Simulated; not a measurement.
# Monolayer FeSe2 (1H type, a generated structure): what a tunnelling microscope would see, part 2 of 3

The task: relax monolayer FeSe2 (1H type, a generated structure) and compute the vacuum tail of its states by energy, as an STM tip samples it.

DFT PBE+D3(BJ), scalar-relativistic, plane waves, PAW. Earlier steps stand in the parts before.

### 4 Relaxing the atoms

input.yaml

```yaml
crystal:
  lattice:
    - [3.229462807, 0.0, 0.0]
    - [-1.6147314035, 2.7967968314, 0.0]
    - [0.0, 0.0, 23.064185163]
  atoms:
    - { symbol: Fe, position: [0.0, 0.0, 0.4999999998], spin: 2.18 }
    - { symbol: Se, position: [0.3333333333, 0.6666666667, 0.5664273449] }
    - { symbol: Se, position: [0.3333333333, 0.6666666667, 0.4335726551] }
basis:
  ecutwfc: 420.0
  fft_grid_basis: typed
kpoints:
  mp_grid: { grid: [9, 9, 1] }
hamiltonian:
  xc: pbe
  dispersion: d3bj
scf:
  occupations: { method: gaussian, width: 0.05 }
output:
  forces: true
  eigenvalues: true
  populations: true
efield:
  axis: 3
  dipole_correction: true
  ramp_width: 0.04
magnetization:
  spin_polarized: true
relax:
  adjacent_minimum: "off"
  f_tol: 0.04
  max_steps: 40
```

Launch:

```sh
$ dft run input.yaml --threads 1 --pin off --max-ram 2211MiB --backend cpu --events-out ev --progress --plain --runs-dir out
```

The log of the run:

```text
Warning: RAYON_NUM_THREADS=1 ignored (pool sized by the plan → 1); use --threads N
Engine: dft, x86_64-unknown-linux-gnu
Pseudopotentials: kind: paw
Pseudopotential: Fe, paw, valence charge 16, recommended cutoff 420 eV (normal), Fe.paw
Pseudopotential: Se, paw, valence charge 16, recommended cutoff 420 eV (normal), Se.paw
Functional definition: PBE
  parameter kappa = 0.804
  parameter beta = 0.06672455060314922
  exchange = pbe_x(kappa = kappa, mu = beta*pi^2/3)
  correlation = pbe_c(beta = beta)
Crystal: 3 atoms, lattice volume = 208.319 Å³
Basis set: ecut = 420 eV, 4109 PW (Γ), exchange–correlation on 48×48×320 points (8 copies of the dense FFT grid, shifted against one another)
Bands: 31, of which v1, the nominal top of the filled ones, is band 24 counted from 1 (23 counted from 0)
Symmetry: 6 space group operations
k-points: 12 of 81 (time reversal used)
Non-local potential: Fe, projectors of the file, l = 0: 3, l = 1: 2, l = 2: 3, l = 3: 1
Non-local potential: Se, projectors of the file, l = 0: 2, l = 1: 2, l = 2: 3, l = 3: 1
PAW form: soft (Blöchl's): semilocal exchange-correlation on the pseudo side does not see the compensation charge
PAW one-centre angular grid: Fe, 590 points (default); XC on 64 Gauss nodes
PAW one-centre angular grid: Se, 590 points (default); XC on 64 Gauss nodes
Initial density: superposition of atomic densities (neutral atoms: chi_scale 0, normalization atom)
Starting moments: Σ|m| = 2.18 μB on 1 of 3 sites
Initial wavefunctions: pseudopotential atomic-orbital guess
Functional: x = pbe(κ = 0.804, μ = 0.2195149727645171), c = pbe(β = 0.06672455060314922)
iter 1 solved again at ethr=1.75e-3 eV; its pass at ethr=3.10e-3 eV (dr2=8.42e-1 eV) is discarded
SCF iter   1: F=—  HF=-15419.489787 eV  |F-HF|=—  |Δ(HF+E_count)|=         —  Δρ=1.43e-2 (↑1.08e-2 ↓1.43e-2)  dr2=8.99e-1  dr2_m=9.98e-2  M=2.000 μB ∫|m|=2.301 μB  β_m=1.00  ethr=1.75e-3  p=0.000 e·Å  D=3.94e-13 V/Å  ΔV_dip=-0.00 eV  dr2_dipole=1.75e-9  V_vac-E_F(+/−)=5.72/5.72 eV  ⟨swp⟩=1.0  Hψ=4814  notcnv=0
Mixer restart at iter 1: flushing history
efield: sawtooth ramp at fractional position 0.9800 (placed from the atoms, in the widest stretch of the axis that holds none; the zero of the levels goes with the place), width 0.0400; the density the first Hamiltonian is built on has a dipole p = 0.000 e·Å; the dipole correction subtracts the counter field D = 3.94e-13 V/Å, which shifts the + side's vacuum level by -0.00 eV against the − side's; the planar-averaged density in the ramp window peaks in size at 1.8e-5 e/Å³
preconditioner: auto → LDOS  [metal: Δε(μ)=0.038 eV  Ē_g=9.556 eV  σ=0.050 eV  W_gap=0.40  n_scr=14 (ndim 8)  ℏωp=11.5 eV  f_vac=0.708  D(μ)=3.31/eV (n_scr^D=12)]
spin=Collinear: LDOS preconditioning applied to the charge; magnetization (m = ρ↑ − ρ↓) channel mixes plain (no charge-response kernel on spin).
SCF iter   2: F=—  HF=-15419.675453 eV  |F-HF|=—  |Δ(HF+E_count)|=   1.86e-1  Δρ=7.73e-3 (↑6.54e-3 ↓7.73e-3)  dr2=2.78e-1  dr2_m=1.65e-3  M=2.000 μB ∫|m|=2.336 μB  β_m=0.38  ethr=1.75e-3  p=0.000 e·Å  D=3.40e-6 V/Å  ΔV_dip=-0.00 eV  dr2_dipole=1.39e-10  V_vac-E_F(+/−)=5.41/5.41 eV  ⟨swp⟩=3.0  Hψ=1464  notcnv=0  defer=18
density mixer auto → msr1: a metal under ldos (density of states about μ 1.06 of a free-electron gas's, 14 screened modes)
SCF iter   3: F=—  HF=-15419.961812 eV  |F-HF|=—  |Δ(HF+E_count)|=         —  Δρ=6.22e-3 (↑6.22e-3 ↓4.77e-3)  dr2=1.62e-1  dr2_m=8.80e-3  M=2.000 μB ∫|m|=2.337 μB  β_m=0.38  ethr=5.79e-4  p=0.000 e·Å  D=5.77e-6 V/Å  ΔV_dip=-0.00 eV  dr2_dipole=5.42e-11  V_vac-E_F(+/−)=5.14/5.14 eV  ⟨swp⟩=3.2  Hψ=1181  notcnv=0  defer=62
SCF iter   4: F=—  HF=-15420.017832 eV  |F-HF|=—  |Δ(HF+E_count)|=   5.60e-2  Δρ=4.79e-3 (↑4.79e-3 ↓3.47e-3)  dr2=9.93e-2  dr2_m=4.44e-3  M=2.000 μB ∫|m|=2.317 μB  β_m=0.59  ethr=3.38e-4  p=0.000 e·Å  D=5.98e-6 V/Å  ΔV_dip=-0.00 eV  dr2_dipole=3.49e-10  V_vac-E_F(+/−)=5.07/5.07 eV  ⟨swp⟩=2.0  Hψ=937  notcnv=0  defer=64
SCF iter   5: F=—  HF=-15420.050827 eV  |F-HF|=—  |Δ(HF+E_count)|=   3.30e-2  Δρ=1.38e-3 (↑1.38e-3 ↓6.82e-4)  dr2=7.25e-3  dr2_m=4.66e-4  M=2.000 μB ∫|m|=2.269 μB  β_m=0.79  ethr=2.07e-4  p=0.000 e·Å  D=6.02e-6 V/Å  ΔV_dip=-0.00 eV  dr2_dipole=4.39e-10  V_vac-E_F(+/−)=4.92/4.92 eV  ⟨swp⟩=2.2  Hψ=976  notcnv=0  defer=64
SCF iter   6: F=—  HF=-15420.058412 eV  |F-HF|=—  |Δ(HF+E_count)|=   7.59e-3  Δρ=2.55e-4 (↑2.55e-4 ↓2.04e-4)  dr2=9.86e-4  dr2_m=4.53e-5  M=1.998 μB ∫|m|=2.254 μB  β_m=0.76  ethr=1.51e-5  p=-0.000 e·Å  D=-2.49e-6 V/Å  ΔV_dip=0.00 eV  dr2_dipole=3.53e-10  V_vac-E_F(+/−)=4.84/4.84 eV  ⟨swp⟩=2.2  Hψ=1173  notcnv=0  defer=64
SCF iter   7: F=—  HF=-15420.058226 eV  |F-HF|=—  |Δ(HF+E_count)|=   1.86e-4  Δρ=1.64e-4 (↑1.64e-4 ↓1.64e-4)  dr2=1.97e-4  dr2_m=4.77e-7  M=1.998 μB ∫|m|=2.254 μB  β_m=0.68  ethr=2.05e-6  p=-0.000 e·Å  D=-6.35e-7 V/Å  ΔV_dip=0.00 eV  dr2_dipole=7.40e-11  V_vac-E_F(+/−)=4.80/4.80 eV  ⟨swp⟩=2.5  Hψ=1251  notcnv=0  defer=64
SCF iter   8: F=—  HF=-15420.058253 eV  |F-HF|=—  |Δ(HF+E_count)|=   2.73e-5  Δρ=4.34e-5 (↑4.34e-5 ↓2.12e-5)  dr2=2.07e-5  dr2_m=6.63e-7  M=1.998 μB ∫|m|=2.255 μB  β_m=0.74  ethr=4.11e-7  p=0.000 e·Å  D=4.26e-7 V/Å  ΔV_dip=-0.00 eV  dr2_dipole=2.18e-12  V_vac-E_F(+/−)=4.80/4.80 eV  ⟨swp⟩=2.0  Hψ=942  notcnv=0  defer=64
SCF iter   9: F=-15420.058263 eV  HF=-15420.058272 eV  |F-HF|=8.57e-6  |Δ(HF+E_count)|=   1.85e-5  Δρ=3.29e-5 (↑3.10e-5 ↓3.29e-5)  dr2=1.31e-5  dr2_m=1.52e-8  M=1.998 μB ∫|m|=2.254 μB  ethr=4.30e-8  p=0.000 e·Å  D=1.55e-7 V/Å  ΔV_dip=-0.00 eV  dr2_dipole=1.37e-12  V_vac-E_F(+/−)=4.79/4.79 eV  ⟨swp⟩=10.5  Hψ=3811  notcnv=0
SCF 1 converged in 9 iterations: F = -15420.058263 eV  dr2 = 1.31e-5
relax step   1: F+E_penalty+E_count = -15420.05826328 eV  Δ(F+E_penalty+E_count) = +0.000e0 eV  max|allowed force component| = 5.767e-3 eV/Å  Δτ_max = 0.0000 Å  (9 SCF iters, dr2 threshold 4.00e-5 eV, accepted)
Initial density: handed on by an earlier stage of this run
Starting moments: Σ|m| = 2.18 μB on 1 of 3 sites; this step starts from the density that it was given
Initial wavefunctions: those handed on with the density
iter 1 solved again at ethr=1.05e-8 eV; its pass at ethr=3.10e-3 eV (dr2=5.04e-6 eV) is discarded
SCF iter   1: F=—  HF=-15420.058272 eV  |F-HF|=—  |Δ(HF+E_count)|=         —  Δρ=2.13e-5 (↑2.13e-5 ↓1.43e-5)  dr2=5.04e-6  dr2_m=5.22e-8  M=1.998 μB ∫|m|=2.255 μB  β_m=1.00  ethr=1.05e-8  p=0.000 e·Å  D=1.55e-7 V/Å  ΔV_dip=-0.00 eV  dr2_dipole=1.13e-12  V_vac-E_F(+/−)=4.79/4.79 eV  ⟨swp⟩=1.0  Hψ=2064  notcnv=0
efield: sawtooth ramp at fractional position 0.9800 (handed on by an earlier solve), width 0.0400; the density the first Hamiltonian is built on has a dipole p = 0.000 e·Å; the dipole correction subtracts the counter field D = 1.55e-7 V/Å, which shifts the + side's vacuum level by -0.00 eV against the − side's; the planar-averaged density in the ramp window peaks in size at 2.1e-5 e/Å³
preconditioner: auto → LDOS  [metal: Δε(μ)=0.040 eV  Ē_g=9.216 eV  σ=0.050 eV  W_gap=0.41  n_scr=12 (ndim 8)  ℏωp=11.5 eV  f_vac=0.714  D(μ)=3.97/eV (n_scr^D=12)]
spin=Collinear: LDOS preconditioning applied to the charge; magnetization (m = ρ↑ − ρ↓) channel mixes plain (no charge-response kernel on spin).
SCF iter   2: F=—  HF=-15420.058271 eV  |F-HF|=—  |Δ(HF+E_count)|=   1.30e-7  Δρ=1.10e-5 (↑1.10e-5 ↓1.07e-5)  dr2=2.74e-6  dr2_m=1.47e-9  M=1.998 μB ∫|m|=2.255 μB  β_m=0.58  ethr=1.05e-8  p=0.000 e·Å  D=1.13e-7 V/Å  ΔV_dip=-0.00 eV  dr2_dipole=3.23e-13  V_vac-E_F(+/−)=4.79/4.79 eV  ⟨swp⟩=1.0  Hψ=744  notcnv=0
density mixer auto → msr1: a metal under ldos (density of states about μ 1.12 of a free-electron gas's, 14 screened modes)
SCF iter   3: F=—  HF=-15420.058273 eV  |F-HF|=—  |Δ(HF+E_count)|=   1.97e-6  Δρ=5.37e-6 (↑4.04e-6 ↓5.37e-6)  dr2=4.04e-7  dr2_m=2.31e-8  M=1.999 μB ∫|m|=2.255 μB  β_m=0.79  ethr=5.71e-9  p=-0.000 e·Å  D=-4.53e-9 V/Å  ΔV_dip=0.00 eV  dr2_dipole=4.15e-15  V_vac-E_F(+/−)=4.78/4.78 eV  ⟨swp⟩=2.0  Hψ=829  notcnv=0
SCF iter   4: F=—  HF=-15420.058274 eV  |F-HF|=—  |Δ(HF+E_count)|=   3.23e-7  Δρ=5.10e-6 (↑5.10e-6 ↓1.74e-6)  dr2=5.37e-8  dr2_m=9.51e-9  M=1.999 μB ∫|m|=2.255 μB  β_m=0.67  ethr=8.41e-10  p=-0.000 e·Å  D=-4.74e-8 V/Å  ΔV_dip=0.00 eV  dr2_dipole=2.90e-14  V_vac-E_F(+/−)=4.78/4.78 eV  ⟨swp⟩=2.0  Hψ=971  notcnv=0  defer=26
iter 5 did not close the SCF: its close was put off until two iterations running show no level that it waits for move by more than its bar (scf_convergence_deferred on its scf_iter line)
SCF iter   5: F=-15420.058274 eV  HF=-15420.058274 eV  |F-HF|=1.10e-7  |Δ(HF+E_count)|=   1.79e-8  Δρ=1.69e-6 (↑1.69e-6 ↓1.69e-6)  dr2=3.30e-8  dr2_m=1.52e-10  M=1.999 μB ∫|m|=2.255 μB  β_m=0.73  ethr=1.12e-10  p=-0.000 e·Å  D=-3.07e-8 V/Å  ΔV_dip=0.00 eV  dr2_dipole=1.11e-14  V_vac-E_F(+/−)=4.78/4.78 eV  ⟨swp⟩=7.5  Hψ=3422  notcnv=0
iter 6 did not close the SCF: its close was put off until two iterations running show no level that it waits for move by more than its bar (scf_convergence_deferred on its scf_iter line)
SCF iter   6: F=-15420.058274 eV  HF=-15420.058274 eV  |F-HF|=4.10e-9  |Δ(HF+E_count)|=   1.34e-7  Δρ=3.74e-7 (↑1.90e-7 ↓3.74e-7)  dr2=2.64e-10  dr2_m=1.14e-10  M=1.999 μB ∫|m|=2.255 μB  β_m=0.70  ethr=6.86e-11  p=-0.000 e·Å  D=-1.45e-8 V/Å  ΔV_dip=0.00 eV  dr2_dipole=4.12e-15  V_vac-E_F(+/−)=4.78/4.78 eV  ⟨swp⟩=5.4  Hψ=2320  notcnv=0
iter 7 did not close the SCF: its close was put off until two iterations running show no level that it waits for move by more than its bar (scf_convergence_deferred on its scf_iter line)
SCF iter   7: F=-15420.058274 eV  HF=-15420.058274 eV  |F-HF|=3.18e-10  |Δ(HF+E_count)|=   4.20e-9  Δρ=2.77e-7 (↑1.18e-7 ↓2.77e-7)  dr2=3.96e-10  dr2_m=1.72e-11  M=1.999 μB ∫|m|=2.255 μB  β_m=0.63  ethr=1.00e-12  p=-0.000 e·Å  D=-1.06e-8 V/Å  ΔV_dip=0.00 eV  dr2_dipole=1.87e-15  V_vac-E_F(+/−)=4.78/4.78 eV  ⟨swp⟩=2.9  Hψ=2051  notcnv=0
SCF iter   8: F=-15420.058274 eV  HF=-15420.058274 eV  |F-HF|=3.82e-10  |Δ(HF+E_count)|=  3.27e-10  Δρ=1.34e-7 (↑6.02e-8 ↓1.34e-7)  dr2=1.06e-10  dr2_m=3.12e-12  M=1.999 μB ∫|m|=2.255 μB  ethr=1.00e-12  p=-0.000 e·Å  D=-7.03e-9 V/Å  ΔV_dip=0.00 eV  dr2_dipole=8.51e-16  V_vac-E_F(+/−)=4.78/4.78 eV  ⟨swp⟩=2.2  Hψ=1842  notcnv=0
SCF 2 converged in 8 iterations: F = -15420.058274 eV  dr2 = 1.06e-10
relax step   2: F+E_penalty+E_count = -15420.05827391 eV  Δ(F+E_penalty+E_count) = -1.063e-5 eV  max|allowed force component| = 6.328e-3 eV/Å  Δτ_max = 0.0000 Å  (8 SCF iters, accepted)
SCF converged after 8 iterations
Magnetization: 1.9985 μB (24.9993 up, 23.0007 down)
Absolute magnetization: 2.2542 μB (∫|ρ↑−ρ↓|, with the PAW one-centre terms)
Spin contamination: 0.1046 ħ² per cell (⟨S²⟩ above its minimum at these occupations)
Per-site moments (μB) at R_I (Å): [(1.9925712890445624, 0.9954663753105113), (-0.02957128619277875, 0.9954663777265537), (-0.029571284573274584, 0.9954663753105113)]
Free energy (F): -15420.058274 eV
Harris-Foulkes:  -15420.058274 eV  (|F-HF|=3.82e-10)
Internal energy: -15420.053318 eV  (E = F + TS)
E sigma→0 (E₀):  -15420.055796 eV
Entropy (-TS):   -0.004956 eV (-1.652 meV/atom)
Fermi energy:    -0.349766 eV
Dipole field:    D = 0.000000 V/Å  (p = 0.000000 e·Å, saw-weighted, corrected)
Work function:   Φ+ = 4.7809 eV   Φ− = 4.7809 eV
Levels:          The Fermi level and band energies are counted from a zero that moves with the ramp; work functions are not
--- Per-component energies (eV) ---
  E_band       = -1579.603037
  E_kinetic    = 587.422091
  E_local      = -63653.599814  (includes V_loc(G=0)·N_el)
  E_nonlocal   = -970.209311
  E_hartree    = 31333.754764
  E_xc         = -326.000382
  E_vxc        = -347.791066  (∫ρ·V_xc dr)
  E_paw        = -5190.034853  (= ΣΔE_a)
  E_vpaw       = 137.064653  (= ΣTr[D̂ρ^β])
  E_aug_tail   = -0.000348  (compensation charges beyond the density's cutoff)
  E_efield     = 0.000000  (sawtooth field / dipole correction)
  E_vefield    = 0.000000  (∫n·V_field dr)
  E_ewald      = 22799.421201
  E_disp       = -0.806665  (pairwise vdW)
  E_smearing   = -0.004956  (= −TS)
  E_closure    = -0.000000  (closes the sum)
  Σ components = -15420.058274   (vs F -15420.058274, Δ=0.00e0)
--- Forces (eV/Å), atoms counted from 1 ---
  atom   1  Fe     0.00000000     0.00000000     0.00000007
  atom   2  Se    -0.00000000    -0.00000000     0.00632792
  atom   3  Se    -0.00000000    -0.00000000    -0.00632800
  max |Σ_I F_I| component: 1.18e-8 eV/Å
--- Band table (eV; the first three rows and the last of 24) ---
  k-point 0 ↑: bands = ["-88.8881", "-54.9507", "-54.9507", "-54.9352", "-48.5367", "-48.5367", "-48.5362", "-48.5362", "-48.4994", "-48.4994", "-48.4987", "-48.4987", "-48.4899", "-48.4844", "-15.6768", "-14.4706", "-6.5709", "-3.7834", "-3.7834", "-3.1640", "-3.1640", "-2.6317", "-2.6127", "1.2830", "1.2830", "1.4621", "1.4621", "3.5814", "4.0621", "4.6121", "5.4486"]
  k-point 1 ↑: bands = ["-88.8879", "-54.9532", "-54.9514", "-54.9350", "-48.5366", "-48.5362", "-48.5361", "-48.5356", "-48.4997", "-48.4994", "-48.4988", "-48.4988", "-48.4896", "-48.4841", "-15.5052", "-14.3279", "-6.3942", "-4.0012", "-3.6931", "-3.5070", "-3.2700", "-2.6732", "-2.2405", "0.3161", "0.5911", "0.9297", "1.4117", "3.8618", "4.2987", "4.8635", "5.6847"]
  k-point 2 ↑: bands = ["-88.8874", "-54.9595", "-54.9530", "-54.9343", "-48.5364", "-48.5364", "-48.5345", "-48.5341", "-48.5003", "-48.4994", "-48.4990", "-48.4989", "-48.4887", "-48.4833", "-15.0228", "-13.9290", "-5.9325", "-4.6981", "-4.0941", "-3.5270", "-3.4373", "-2.8640", "-2.1030", "-0.9846", "-0.3715", "0.1534", "1.2987", "4.5137", "4.9717", "5.5626", "6.3616"]
  k-point 11 ↓: bands = ["-86.5866", "-52.8834", "-52.6261", "-52.6251", "-48.5338", "-48.5334", "-48.5333", "-48.5324", "-48.5080", "-48.5067", "-48.5059", "-48.5050", "-48.4953", "-48.4900", "-13.4368", "-12.6349", "-5.7333", "-5.3470", "-5.2869", "-4.3728", "-4.2462", "-2.3925", "-0.7383", "-0.2834", "0.5677", "0.7371", "1.8664", "4.5120", "5.2821", "8.0010", "8.6906"]
--- Relaxed structure (2 steps of the walk, 2 accepted, 0 SCFs on fresh bases) ---
  F+E_penalty+E_count = -15420.05827391 eV   max|allowed force component| = 6.328e-3 eV/Å
  atoms:
    - { symbol: Fe, position: [0.0, -2.8783559898885975e-17, 0.4999999998] }
    - { symbol: Se, position: [0.33333333333333337, 0.6666666666666667, 0.5664273449] }
    - { symbol: Se, position: [0.33333333333333337, 0.6666666666666667, 0.4335726551] }
--- Löwdin populations: 3 sites ---
  site symbol       q [e]    m [muB]
     0     Fe     15.4452     1.9921
     1     Se     16.1499     0.0109
     2     Se     16.1499     0.0109
  spilling = 0.005313 (of n_electrons = 48.000000)
```

Wall time 25 s (1 thread of Intel Xeon Platinum 8488C (Sapphire Rapids), shared host); peak memory 0.57 GiB.

Step by step:

```csv
step,energy from step 1 (eV/cell),largest force component (eV/Å)
1,0.0000,0.0058
2,0.0000,0.0063
```

Step 1 is the start.

From the log: work function 4.78 eV.

(Continued in part 3 of 3.)
